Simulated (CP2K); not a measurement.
**BLYP-D3(BJ)/DZVP-MOLOPT-SR-GTH (core potential) run of As4 (arsenic tetramer)**

What is the vertical ionisation energy of As4 (arsenic tetramer) at BLYP-D3(BJ)/DZVP-MOLOPT-SR-GTH (core potential)? 

Program for the calculation: CP2K 2026.2.

1 further run of the same task is left out (set aside as unsound or not needed). Runs told in other sessions of the task aren't counted.

### 1 Starting point

As4: 4 atoms, total charge 0, spin state singlet. As SMILES, `[As]12[As]3[As]1[As]23`. The coordinates come from a PBE0-D4/def2-TZVP relaxation.

Bond lengths: As1–As2 2.424 Å, As1–As3 2.424 Å, As2–As3 2.424 Å, As1–As4 2.424 Å, As2–As4 2.424 Å, As3–As4 2.424 Å. Some angles: As1–As2–As3 60.0°, As1–As2–As4 60.0°, As3–As2–As4 60.0°, As2–As1–As3 60.0°, As2–As1–As4 60.0°, As3–As1–As4 60.0°, As1–As3–As2 60.0°, As1–As3–As4 60.0°, As2–As3–As4 60.0°, As1–As4–As2 60.0°.

### 2 The energy at BLYP-D3(BJ)/DZVP-MOLOPT-SR-GTH (core potential)

Contents of molecule.xyz:

```xyz
4

As     0.408230    -1.037610     0.980150
As    -0.244980     1.281220     0.708840
As    -1.243230    -0.430680    -0.687660
As     1.079970     0.187070    -1.001320
```

Contents of mol.inp:

```
&GLOBAL
  PROJECT mol
  RUN_TYPE ENERGY
  PRINT_LEVEL MEDIUM
&END GLOBAL

&FORCE_EVAL
  METHOD Quickstep
  &DFT
    BASIS_SET_FILE_NAME BASIS_MOLOPT
    POTENTIAL_FILE_NAME GTH_POTENTIALS
    CHARGE 0
    MULTIPLICITY 1
    &QS
      METHOD GPW
      EPS_DEFAULT 1.0E-10
    &END QS
    &MGRID
      CUTOFF 400
      REL_CUTOFF 50
      NGRIDS 4
    &END MGRID
    &POISSON
      PERIODIC NONE
      POISSON_SOLVER MULTIPOLE
    &END POISSON
    &SCF
      SCF_GUESS ATOMIC
      EPS_SCF 1.0E-06
      MAX_SCF 100
      ADDED_MOS 3
      &DIAGONALIZATION
        ALGORITHM STANDARD
      &END DIAGONALIZATION
      &MIXING
        METHOD BROYDEN_MIXING
        ALPHA 0.2
        NBUFFER 8
      &END MIXING
    &END SCF
    &XC
      &XC_FUNCTIONAL BLYP
      &END XC_FUNCTIONAL
      &VDW_POTENTIAL
        POTENTIAL_TYPE PAIR_POTENTIAL
        &PAIR_POTENTIAL
          TYPE DFTD3(BJ)
          PARAMETER_FILE_NAME dftd3.dat
          REFERENCE_FUNCTIONAL BLYP
          R_CUTOFF 15
        &END PAIR_POTENTIAL
      &END VDW_POTENTIAL
    &END XC
    &PRINT
      &MOMENTS
        PERIODIC F
        REFERENCE COM
        MAX_MOMENT 1
      &END MOMENTS
      &MO ON
        ENERGIES T
        OCCUPATION_NUMBERS T
        NDIGITS 6
        &EACH
          QS_SCF 0
        &END EACH
        ADD_LAST NUMERIC
      &END MO
      &HIRSHFELD OFF
      &END HIRSHFELD
    &END PRINT
  &END DFT
  &SUBSYS
    &CELL
      ABC [angstrom] 9.3 9.3 9
      PERIODIC NONE
    &END CELL
    &TOPOLOGY
      COORD_FILE_NAME molecule.xyz
      COORD_FILE_FORMAT XYZ
      &CENTER_COORDINATES
      &END CENTER_COORDINATES
    &END TOPOLOGY
    &KIND As
      BASIS_SET DZVP-MOLOPT-SR-GTH-q5
      POTENTIAL GTH-BLYP-q5
    &END KIND
  &END SUBSYS
&END FORCE_EVAL
```

Command:

```console
$ OMP_NUM_THREADS=1 cp2k.psmp -i mol.inp > mol.out 2>&1
```

The program printed:

```text
CP2K| version string:                                       CP2K version 2026.2
[...]
 GLOBAL| Method name                                                        CP2K
[...]
 GLOBAL| Run type                                                         ENERGY
[...]
 DFT| Spin restricted Kohn-Sham (RKS) calculation                            RKS
 DFT| Multiplicity                                                             1
[...]
 DFT| Charge                                                                   0
[...]
 FUNCTIONAL| BECKE88:
 FUNCTIONAL| LYP:
[...]
 QS| Method:                                                                 GPW
[...]
 QS| Density cutoff [a.u.]:                                                200.0
[...]
 QS| Relative density cutoff [a.u.]:                                        25.0
[...]
                             - Atoms:                                          4
[...]
                             - Spherical basis functions:                     52
[...]
 Number of electrons:                                                         20
[...]
     1 NoMix/Diag. 0.20E+00    1.3     0.57764391       -25.1328894096 -2.51E+01
[...]
    16 Broy./Diag. 0.20E+00    2.1     0.00000094       -25.0784664206  3.77E-07
  *** SCF run converged in    16 steps ***
[...]
  Overlap energy of the core charge distribution:               0.00000001529873
  Self energy of the core charge distribution:                -54.24899841805349
  Core Hamiltonian energy:                                     12.12360791191703
  Hartree energy:                                              23.17032829693060
  Exchange-correlation energy:                                 -6.10208164053939
  Dispersion energy:                                           -0.02132258610968
  Total energy:                                               -25.07846642055620
[...]
                     Mulliken Population Analysis
 #  Atom  Element  Kind  Atomic population                           Net charge
       1     As       1          5.000313                             -0.000313
       2     As       1          4.999682                              0.000318
       3     As       1          4.999914                              0.000086
       4     As       1          5.000091                             -0.000091
 # Total charge                             20.000000                  0.000000
[...]
  Dipole moment [Debye]
    X= -0.3700843E-02 Y=  0.5575271E-02 Z= -0.2586764E-03  Total=      0.0066968
 ENERGY| Total FORCE_EVAL ( QS ) energy [hartree]            -25.078466420556197
[...]
```

Run time: 32 s. Hardware: 1 thread of Arm Neoverse N1, shared host; peak memory 1.3 GiB.

### 3 The doublet cation at the same level

molecule.xyz is that of step 2.

Contents of gas.inp:

```
&GLOBAL
   PROJECT gas
   RUN_TYPE ENERGY
   PRINT_LEVEL MEDIUM
&END GLOBAL

&FORCE_EVAL
   METHOD Quickstep
   &DFT
      BASIS_SET_FILE_NAME BASIS_MOLOPT
      POTENTIAL_FILE_NAME GTH_POTENTIALS
      CHARGE 1
      MULTIPLICITY 2
      LSD T
      &QS
         METHOD GPW
         EPS_DEFAULT 1.0E-10
      &END QS
      &MGRID
         CUTOFF 400
         REL_CUTOFF 50
         NGRIDS 4
      &END MGRID
      &POISSON
         PERIODIC NONE
         POISSON_SOLVER MULTIPOLE
      &END POISSON
      &SCF
         SCF_GUESS ATOMIC
         EPS_SCF 1.0E-05
         MAX_SCF 40
         &OT ON
            MINIMIZER DIIS
            PRECONDITIONER FULL_ALL
         &END OT
         &OUTER_SCF
            EPS_SCF 1.0E-05
            MAX_SCF 2
         &END OUTER_SCF
      &END SCF
      &XC
         &XC_FUNCTIONAL BLYP
         &END XC_FUNCTIONAL
         &VDW_POTENTIAL
            POTENTIAL_TYPE PAIR_POTENTIAL
            &PAIR_POTENTIAL
               TYPE DFTD3(BJ)
               PARAMETER_FILE_NAME dftd3.dat
               REFERENCE_FUNCTIONAL BLYP
               R_CUTOFF 15
            &END PAIR_POTENTIAL
         &END VDW_POTENTIAL
      &END XC
      &PRINT
         &MOMENTS
            PERIODIC F
            REFERENCE COM
            MAX_MOMENT 1
         &END MOMENTS
         &MO_CUBES
            NLUMO 2
            NHOMO -1
            WRITE_CUBE F
         &END MO_CUBES
         &HIRSHFELD OFF
         &END HIRSHFELD
      &END PRINT
   &END DFT
   &SUBSYS
      &CELL
         ABC [angstrom] 9.3 9.3 9
         PERIODIC NONE
      &END CELL
      &TOPOLOGY
         COORD_FILE_NAME molecule.xyz
         COORD_FILE_FORMAT XYZ
         &CENTER_COORDINATES
         &END CENTER_COORDINATES
      &END TOPOLOGY
      &KIND As
         BASIS_SET DZVP-MOLOPT-SR-GTH-q5
         POTENTIAL GTH-BLYP-q5
      &END KIND
   &END SUBSYS
&END FORCE_EVAL
```

Command:

```console
$ OMP_NUM_THREADS=1 cp2k.psmp -i gas.inp > gas.out 2>&1
```

The program printed:

```text
CP2K| version string:                                       CP2K version 2026.2
[...]
 GLOBAL| Method name                                                        CP2K
[...]
 GLOBAL| Run type                                                         ENERGY
[...]
 DFT| Spin unrestricted (spin-polarized) Kohn-Sham calculation               UKS
 DFT| Multiplicity                                                             2
[...]
 DFT| Charge                                                                   1
[...]
 FUNCTIONAL| BECKE88:
 FUNCTIONAL| LYP:
[...]
 QS| Method:                                                                 GPW
[...]
 QS| Density cutoff [a.u.]:                                                200.0
[...]
 QS| Relative density cutoff [a.u.]:                                        25.0
[...]
                             - Atoms:                                          4
[...]
                             - Spherical basis functions:                     52
[...]
 Number of electrons:                                                         10
[...]
     1 OT DIIS     0.15E+00    2.5     0.10672117       -23.4863202971 -2.35E+01
[...]
    28 OT DIIS     0.15E+00    2.7     0.00000835       -24.7796491763 -3.59E-08
  *** SCF run converged in    28 steps ***
[...]
  Overlap energy of the core charge distribution:               0.00000001529873
  Self energy of the core charge distribution:                -54.24899841805349
  Core Hamiltonian energy:                                     11.88054544698130
  Hartree energy:                                              23.43965456089208
  Exchange-correlation energy:                                 -5.82952819530418
  Dispersion energy:                                           -0.02132258610968
  Total energy:                                               -24.77964917629523
[...]
                     Mulliken Population Analysis
 #  Atom  Element  Kind  Atomic population (alpha,beta) Net charge  Spin moment
       1     As       1         2.500392     2.250441     0.249167     0.249951
       2     As       1         2.499812     2.249082     0.251106     0.250729
       3     As       1         2.499748     2.249727     0.250525     0.250021
       4     As       1         2.500049     2.250749     0.249202     0.249299
 # Total charge and spin       10.000000     9.000000     1.000000     1.000000
[...]
  Dipole moment [Debye]
    X= -0.5637880E-02 Y=  0.6723550E-02 Z=  0.1459316E-02  Total=      0.0088950
[...]
 HOMO - LUMO gap [eV] :    0.043326
 ENERGY| Total FORCE_EVAL ( QS ) energy [hartree]            -24.779649176295230
[...]
```

It took 80 s on 1 thread of Arm Neoverse N1, shared host; peak memory 0.95 GiB.

### 4 What came out

Level: BLYP-D3(BJ)/DZVP-MOLOPT-SR-GTH (core potential).

| quantity | value |
| --- | --- |
| singlet As4: total energy | -25.07847 Eh |
| singlet As4: dipole moment | 0.01 D |
| singlet As4: HOMO energy | -5.30 eV |
| singlet As4: LUMO energy | -1.06 eV |
| singlet As4: HOMO–LUMO gap | 4.24 eV |
| singlet As4: dispersion energy | -55.98 kJ/mol |
| doublet cation: total energy | -24.77965 Eh |
| doublet cation: HOMO energy (highest over α and β) | -11.01 eV |
| doublet cation: LUMO energy (lowest over α and β) | -10.96 eV |
| doublet cation: dispersion energy | -55.98 kJ/mol |
| doublet cation: ⟨S²⟩ | 0.753 |
| vertical ionisation energy (to the doublet cation) | 8.131 eV |

**Reading.** The vertical ionisation energy comes to 8.13 eV (785 kJ/mol). −ε(HOMO) before ionisation, 5.30 eV, is 2.83 eV below this ionisation energy.
